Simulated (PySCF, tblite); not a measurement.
**C3H10BOP: geometry, infrared bands and NMR shifts**


Programs: tblite 0.8.0 and PySCF 2.14.0, with density-fitted response routines of our own. Each step states its level of theory. These are calculated values for one molecule in the gas phase, unless marked as measured. Atoms count from 0, in the outputs and in this text.

## 1. Starting geometry

16 atoms, charge 0, multiplicity 1; geometry from: force field or distance geometry start.

Bonds of the start (Å): C0–C1 1.35, C1–B2 1.57, B2–C3 1.60, B2–O4 1.47, B2–P5 1.91, C0–H6 1.08, C0–H7 1.08, C1–H8 1.08, C3–H9 1.11, C3–H10 1.11, C3–H11 1.12, O4–H12 0.99, P5–H13 1.40, P5–H14 1.41, P5–H15 1.42.

## 2. Relaxing the molecule with GFN2-xTB

Job settings and geometry (Å):

```
{"job": {"kind": "relax", "xc": "GFN2-xTB", "basis": "xTB"}, "charge": 0, "multiplicity": 1}
C      2.098400    -1.049700     0.464400
C      1.360900     0.037400     0.145600
B     -0.154100    -0.074600    -0.261700
C     -1.040900    -0.600400     0.967500
O     -0.287500    -0.997300    -1.404700
P     -0.793000     1.654000    -0.776300
H      1.657800    -2.039800     0.440300
H      3.139400    -0.932700     0.746800
H      1.850000     1.003800     0.182100
H     -2.124400    -0.579900     0.724900
H     -0.868300     0.025200     1.868500
H     -0.765500    -1.658400     1.217400
H     -1.253600    -1.027200    -1.640700
H     -2.140100     1.573700    -1.144400
H     -0.035900     2.131500    -1.863300
H     -0.650900     2.543500     0.322200
```

The run is started by

```sh
$ OMP_NUM_THREADS=1 python probes_run.py task.json out
```

One launch serves the whole session: the jobs run in the order shown.

The program printed:

```text
step      E/eV     max force
  0    -524.28429    1.971
  1    -524.45901    1.608
  2    -524.58114    1.220
  3    -524.71440    0.944
  4    -524.79879    0.843
  5    -524.86046    0.615
  6    -524.89741    0.619
  7    -524.95055    0.772
  8    -524.98712    0.628
  9    -525.02732    0.696
 10    -525.06922    0.795
 11    -525.11993    0.733
 12    -525.17204    0.543
 13    -525.21193    0.447
 14    -525.24165    0.539
 15    -525.27052    0.709
 16    -525.29656    0.717
 17    -525.33255    0.882
 18    -525.36988    0.492
 19    -525.42514    0.538
 20    -525.44763    0.551
 21    -525.47744    0.540
 22    -525.50472    0.413
 23    -525.52856    0.384
 24    -525.54457    0.276
 25    -525.55252    0.195
 26    -525.55493    0.367
 27    -525.55749    0.098
 28    -525.55878    0.102
 29    -525.55977    0.078
 30    -525.56021    0.052
 31    -525.56058    0.044
 32    -525.56082    0.038
 33    -525.56108    0.040
 34    -525.56132    0.040
 35    -525.56160    0.036
 36    -525.56190    0.039
 37    -525.56219    0.041
 38    -525.56249    0.049
 39    -525.56283    0.051
 40    -525.56327    0.055
 41    -525.56381    0.069
 42    -525.56446    0.095
 43    -525.56527    0.107
 44    -525.56620    0.093
 45    -525.56709    0.070
 46    -525.56787    0.067
 47    -525.56865    0.122
 48    -525.56974    0.167
 49    -525.57140    0.188
 50    -525.57341    0.155
 51    -525.57519    0.100
 52    -525.57650    0.088
 53    -525.57771    0.110
 54    -525.57917    0.114
 55    -525.58058    0.108
 56    -525.58123    0.105
 57    -525.58206    0.076
 58    -525.58255    0.068
 59    -525.58383    0.072
 60    -525.58523    0.079
 61    -525.58713    0.125
 62    -525.58876    0.143
 63    -525.59124    0.133
 64    -525.59407    0.130
 65    -525.59668    0.104
 66    -525.59822    0.097
 67    -525.59936    0.125
 68    -525.60066    0.109
 69    -525.60319    0.116
 70    -525.60570    0.137
 71    -525.60897    0.161
 72    -525.61221    0.171
 73    -525.61616    0.152
 74    -525.62020    0.128
 75    -525.62347    0.273
 76    -525.62608    0.158
 77    -525.62896    0.112
 78    -525.63201    0.098
 79    -525.63407    0.101
 80    -525.63686    0.178
 81    -525.63985    0.179
 82    -525.64326    0.123
 83    -525.64657    0.120
 84    -525.64985    0.143
 85    -525.64852    0.287
 86    -525.65481    0.148
 87    -525.65682    0.140
 88    -525.65973    0.099
 89    -525.66239    0.163
 90    -525.66605    0.228
 91    -525.67263    0.292
 92    -525.68119    0.237
 93    -525.69030    0.279
 94    -525.69890    0.359
 95    -525.70998    0.351
 96    -525.72826    0.395
 97    -525.64043    1.980
 98    -525.74508    0.387
 99    -525.75003    0.290
100    -525.76271    0.193
101    -525.76756    0.206
102    -525.77192    0.137
103    -525.77581    0.134
104    -525.77729    0.123
105    -525.77932    0.116
106    -525.78144    0.103
107    -525.78248    0.087
108    -525.78333    0.093
109    -525.78453    0.121
110    -525.78612    0.127
111    -525.78793    0.128
112    -525.78943    0.086
113    -525.79050    0.077
114    -525.79143    0.086
115    -525.79257    0.093
116    -525.79396    0.112
117    -525.79552    0.100
118    -525.79742    0.111
119    -525.79985    0.113
120    -525.80250    0.112
121    -525.80478    0.096
122    -525.80627    0.102
123    -525.80707    0.113
124    -525.80844    0.112
125    -525.80968    0.103
126    -525.81111    0.073
127    -525.81207    0.055
128    -525.81278    0.069
129    -525.81389    0.065
130    -525.81532    0.090
131    -525.81655    0.107
132    -525.81747    0.103
133    -525.81866    0.060
134    -525.81993    0.076
135    -525.82048    0.071
136    -525.82100    0.053
137    -525.82141    0.040
138    -525.82169    0.040
139    -525.82195    0.046
140    -525.82219    0.047
141    -525.82238    0.030
142    -525.82257    0.039
143    -525.82279    0.042
144    -525.82309    0.053
145    -525.82360    0.050
146    -525.82406    0.056
147    -525.82447    0.049
148    -525.82476    0.027
149    -525.82491    0.023
150    -525.82501    0.027
151    -525.82511    0.024
152    -525.82524    0.027
153    -525.82542    0.030
154    -525.82563    0.032
155    -525.82581    0.035
156    -525.82591    0.024
157    -525.82598    0.021
158    -525.82604    0.017
159    -525.82609    0.019
160    -525.82615    0.025
161    -525.82622    0.033
162    -525.82633    0.041
163    -525.82653    0.055
164    -525.82692    0.069
165    -525.82762    0.082
166    -525.82881    0.083
167    -525.83079    0.090
168    -525.83254    0.192
169    -525.81166    0.641
170    -525.83546    0.137
171    -525.83688    0.109
172    -525.84043    0.171
173    -525.84198    0.259
174    -525.84469    0.095
175    -525.84570    0.090
176    -525.84639    0.110
177    -525.84677    0.042
178    -525.84704    0.050
179    -525.84732    0.053
180    -525.84770    0.064
181    -525.84809    0.057
182    -525.84868    0.066
183    -525.84949    0.063
184    -525.84974    0.142
185    -525.85116    0.073
186    -525.85208    0.064
187    -525.85233    0.314
188    -525.85418    0.096
189    -525.85514    0.057
190    -525.85515    0.321
191    -525.85688    0.054
192    -525.85748    0.058
193    -525.85748    0.222
194    -525.85865    0.036
195    -525.85899    0.033
196    -525.85937    0.097
197    -525.85968    0.034
198    -525.85984    0.025
199    -525.86028    0.041
200    -525.86060    0.045
201    -525.86095    0.040
202    -525.86119    0.030
203    -525.86120    0.070
204    -525.86139    0.023
205    -525.86146    0.020
206    -525.86156    0.018
207    -525.86165    0.018
208    -525.86172    0.017
209    -525.86179    0.013
210    -525.86183    0.012
211    -525.86186    0.013
212    -525.86187    0.011
213    -525.86189    0.016
214    -525.86190    0.010
```

Along the way: (not every step is listed)

```
step  energy from step 0 (eV)  largest force (eV/Å)
   0                   0.0000                1.9713
   1                  -0.1747                1.6080
   2                  -0.2968                1.2197
   3                  -0.4301                0.9436
   4                  -0.5145                0.8434
   5                  -0.5762                0.6153
   6                  -0.6131                0.6190
   7                  -0.6663                0.7716
   8                  -0.7028                0.6275
  28                  -1.2745                0.1024
  48                  -1.2854                0.1668
  68                  -1.3164                0.1089
  88                  -1.3754                0.0995
 108                  -1.4990                0.0930
 128                  -1.5285                0.0693
 148                  -1.5405                0.0273
 168                  -1.5482                0.1915
 188                  -1.5699                0.0964
 208                  -1.5774                0.0170
 209                  -1.5775                0.0126
 210                  -1.5775                0.0123
 211                  -1.5776                0.0132
 212                  -1.5776                0.0110
 213                  -1.5776                0.0163
 214                  -1.5776                0.0100
```

Close pairs (by a distance rule), those that changed most:

```
  bond  before (Å)  after (Å)  change (Å)
 B2–P5       1.913      3.680      +1.766
 B2–O4       1.475      1.344      -0.131
O4–H12       0.995      0.959      -0.036
C3–H11       1.121      1.088      -0.034
P5–H14       1.408      1.384      -0.025
P5–H15       1.421      1.396      -0.024
 C0–C1       1.352      1.328      -0.024
 C3–H9       1.111      1.088      -0.023
```

The final coordinates are the input of the step that follows.

## 3. Infrared spectrum with GFN2-xTB

Job settings and geometry (Å):

```
{"job": {"kind": "ir", "xc": "GFN2-xTB", "basis": "xTB"}, "charge": 0, "multiplicity": 1}
C      2.133965    -1.166725     0.235110
C      1.172557    -0.275289     0.022435
B     -0.343707    -0.461405     0.367010
C     -0.886504    -1.728512     1.162825
O     -1.161078     0.520308    -0.049941
P     -1.121629     2.671979    -1.398294
H      1.926142    -2.124776     0.683778
H      3.165094    -0.987586    -0.028945
H      1.452008     0.666011    -0.439032
H     -0.681787    -2.647680     0.618000
H     -1.959146    -1.690036     1.345932
H     -0.393140    -1.825554     2.127313
H     -2.095839     0.434285     0.145242
H     -0.298446     1.880056    -2.179092
H     -0.116701     2.933274    -0.483924
H     -0.799389     3.810595    -2.139829
```

The program printed:

```text
mode    cm-1     km/mol
  1      27.7      0.15
  2      56.1      0.94
  3      63.6      0.35
  4      75.3      3.24
  5      91.3     11.59
  6     154.0     15.32
  7     198.5      3.22
  8     307.2      1.14
  9     312.4      7.70
 10     321.3      2.32
 11     383.4      2.56
 12     445.3      0.44
 13     560.6     45.55
 14     661.8     59.96
 15     699.5      1.82
 16     860.4    109.73
 17     872.3      1.11
 18     932.1     18.46
 19     949.5    134.13
 20    1011.4     57.75
 21    1041.4     11.54
 22    1146.1     13.76
 23    1162.5     17.56
 24    1173.1      7.56
 25    1197.7    215.09
 26    1249.5    220.30
 27    1308.6    221.10
 28    1389.7     24.73
 29    1417.4      8.68
 30    1493.8      1.35
 31    1502.9      0.01
 32    1667.1     35.01
 33    2258.8    115.93
 34    2368.4    219.44
 35    2416.1    155.78
 36    3018.7     56.97
 37    3026.3     28.93
 38    3028.4     51.82
 39    3038.6     13.48
 40    3079.4     34.79
 41    3105.9     50.05
 42    3581.5     21.15
```

Which atoms move in the most intense modes:

```
cm⁻¹  km/mol                                atoms
 860   109.7  H9 28 %, B2 23 %, H11 21 %, C3 16 %
 950   134.1                    H12 59 %, B2 11 %
1198   215.1                    B2 57 %, H12 13 %
1250   220.3            B2 37 %, H8 26 %, O4 15 %
1309   221.1                     H8 38 %, B2 31 %
2259   115.9         H15 74 %, H14 12 %, H13 12 %
2368   219.4         H13 37 %, H14 37 %, H15 23 %
2416   155.8                   H13 48 %, H14 48 %
```

The optimised geometry no longer has the bonds of the starting formula, so what follows describes that rearranged structure.

## 4. Nuclear shieldings: PBE0/pcSseg-1

The job, as its differences from that of step 3:

```diff
@@ -1,2 +1,2 @@
-{"job": {"kind": "ir", "xc": "GFN2-xTB", "basis": "xTB"}, "charge": 0, "multiplicity": 1}
+{"job": {"kind": "nmr", "xc": "PBE0", "basis": "pcSseg-1"}, "charge": 0, "multiplicity": 1}
 C      2.133965    -1.166725     0.235110
```

Level: GIAO PBE0/pcSseg-1 NMR shielding, non-relativistic, gas phase.

The program printed:

```text
coarse grid: 13256 points
cycle   1  E = -561.2002333243  dE =  3.795e-01  |g| = 6.850e-01  |ddm| = 3.298e+00
cycle   2  E = -561.1143791199  dE =  8.585e-02  |g| = 9.660e-01  |ddm| = 1.195e+00
cycle   3  E = -561.2942530602  dE = -1.799e-01  |g| = 1.396e-01  |ddm| = 7.598e-01
cycle   4  E = -561.2985230885  dE = -4.270e-03  |g| = 2.846e-02  |ddm| = 1.163e-01
cycle   5  E = -561.2986933414  dE = -1.703e-04  |g| = 1.059e-02  |ddm| = 2.479e-02
cycle   6  E = -561.2987172716  dE = -2.393e-05  |g| = 4.295e-03  |ddm| = 1.082e-02
cycle   7  E = -561.2987219374  dE = -4.666e-06  |g| = 6.510e-04  |ddm| = 3.523e-03
final grid: 121688 points
cycle   8  E = -561.3422875479  dE = -3.370e-05  |g| = 8.716e-03  |ddm| = 2.514e-02
cycle   9  E = -561.3422754246  dE =  1.212e-05  |g| = 1.184e-02  |ddm| = 1.454e-02
cycle  10  E = -561.3423050370  dE = -2.961e-05  |g| = 1.538e-03  |ddm| = 8.118e-03
cycle  11  E = -561.3423054925  dE = -4.555e-07  |g| = 1.279e-04  |ddm| = 1.117e-03
cycle  12  E = -561.3423054949  dE = -2.351e-09  |g| = 6.763e-05  |ddm| = 1.508e-04
cycle  13  E = -561.3423054958  dE = -9.181e-10  |g| = 2.986e-05  |ddm| = 6.610e-05
converged SCF energy = -561.3423054958

GIAO shielding tensors (ppm)
atom      isotropic    diamagn.    paramagn.     s11        s22        s33       span
  0 C       39.278     254.847    -215.569    -91.275     43.198    165.912    257.187
  1 C       41.269     260.141    -218.871    -78.168     28.768    173.207    251.375
  2 B       56.143     191.588    -135.444     16.235     53.266     98.929     82.694
  3 C      182.458     254.944     -72.486    172.619    178.123    196.631     24.012
  4 O      119.284     393.024    -273.740    -44.585    182.588    219.849    264.434
  5 P      598.730     965.657    -366.926    552.979    610.777    632.435     79.456
  6 H       25.324      32.137      -6.812     21.817     24.709     29.448      7.631
  7 H       25.100      29.867      -4.766     22.000     24.699     28.601      6.601
  8 H       25.174      34.545      -9.371     21.548     23.744     30.230      8.682
  9 H       30.877      31.394      -0.517     26.903     29.219     36.508      9.604
 10 H       31.894      31.492       0.402     27.835     30.538     37.307      9.472
 11 H       30.939      31.248      -0.309     26.948     29.234     36.635      9.686
 12 H       26.263      33.543      -7.280     21.915     26.802     30.070      8.155
 13 H       29.993      30.901      -0.908     24.918     29.216     35.845     10.928
 14 H       29.945      30.820      -0.875     24.980     29.096     35.759     10.780
 15 H       30.277      28.985       1.292     25.426     25.802     39.602     14.177
```

Run time: 37 s. Hardware: 1 thread of Arm Neoverse N1, shared host; peak memory 0.73 GiB.

Shifts follow as δ = σ(reference) − σ, with reference shieldings (ppm) from runs at the same level and on the same kind of geometry: 1H TMS 31.72, 13C TMS 186.9, 17O H2O 336.1, 31P H3PO4 318.4, 11B BF3·OEt2 100.1. The references are single molecules in the gas phase, so shifts against H2O, NH3, PH3, H3PO4 or CFCl3 are not on the usual liquid scales and can be off by tens of ppm. Each atom is listed at this fixed geometry, with no averaging over motion; a spectrum would average atoms that exchange fast.

```
atoms  σ (ppm)  δ (ppm)
   C0     39.3    147.6
   C1     41.3    145.7
   C3    182.5      4.5
   H7    25.10     6.62
   H8    25.17     6.54
   H6    25.32     6.39
  H12    26.26     5.45
  H14    29.94     1.77
  H13    29.99     1.72
  H15    30.28     1.44
   H9    30.88     0.84
  H11    30.94     0.78
  H10    31.89    -0.18
   B2     56.1     43.9
   O4    119.3    216.8
   P5    598.7   -280.4
```

The run also stored atomic charges by several schemes (e):

```
atoms  Mulliken    IAO  Hirshfeld  ESP fit
   C0     -0.14  -0.26      -0.07    -0.34
   C1     -0.41  -0.28      -0.12    -0.35
   B2      0.55   0.39       0.22     0.75
   C3     -0.55  -0.60      -0.20    -0.78
   O4     -0.41  -0.49      -0.19    -0.57
   P5     -0.10   0.05       0.01    -0.29
```

Mayer bond orders: C0–C1 1.98, C1–B2 0.95, B2–C3 1.03, B2–O4 1.25, B2–P5 -0.01.

## 5. Outcome

```
                                   quantity                                                            value
  strongest single infrared mode (GFN2-xTB)                                            1309 cm⁻¹, 221 km/mol
               zero-point energy (GFN2-xTB)                                                    76.7 kcal/mol
     13C shifts against TMS (PBE0/pcSseg-1)                                            147.6, 145.7, 4.5 ppm
      1H shifts against TMS (PBE0/pcSseg-1)  6.62, 6.54, 6.39, 5.45, 1.77, 1.72, 1.44, 0.84, 0.78, -0.18 ppm
11B shifts against BF3·OEt2 (PBE0/pcSseg-1)                                                         43.9 ppm
     17O shifts against H2O (PBE0/pcSseg-1)                                                        216.8 ppm
   31P shifts against H3PO4 (PBE0/pcSseg-1)                                                       -280.4 ppm
```

Over 214 steps the energy fell by 1.578 eV; of the close pairs, B2–P5 changed most, 1.913 to 3.680 Å. No mode is imaginary among the 42: a minimum at this level. The strongest single mode, at 1309 cm⁻¹, is spread over many atoms; the largest shares are those of H8, B2. GFN2-xTB is a fitted tight-binding method: band positions and strengths are rough. Its intensities can rank the bands wrongly. The structure rearranged or came apart on optimisation; the results belong to the end geometry, not to the formula as drawn. Shifts at one fixed geometry are not the observed spectrum, which averages over the motion.
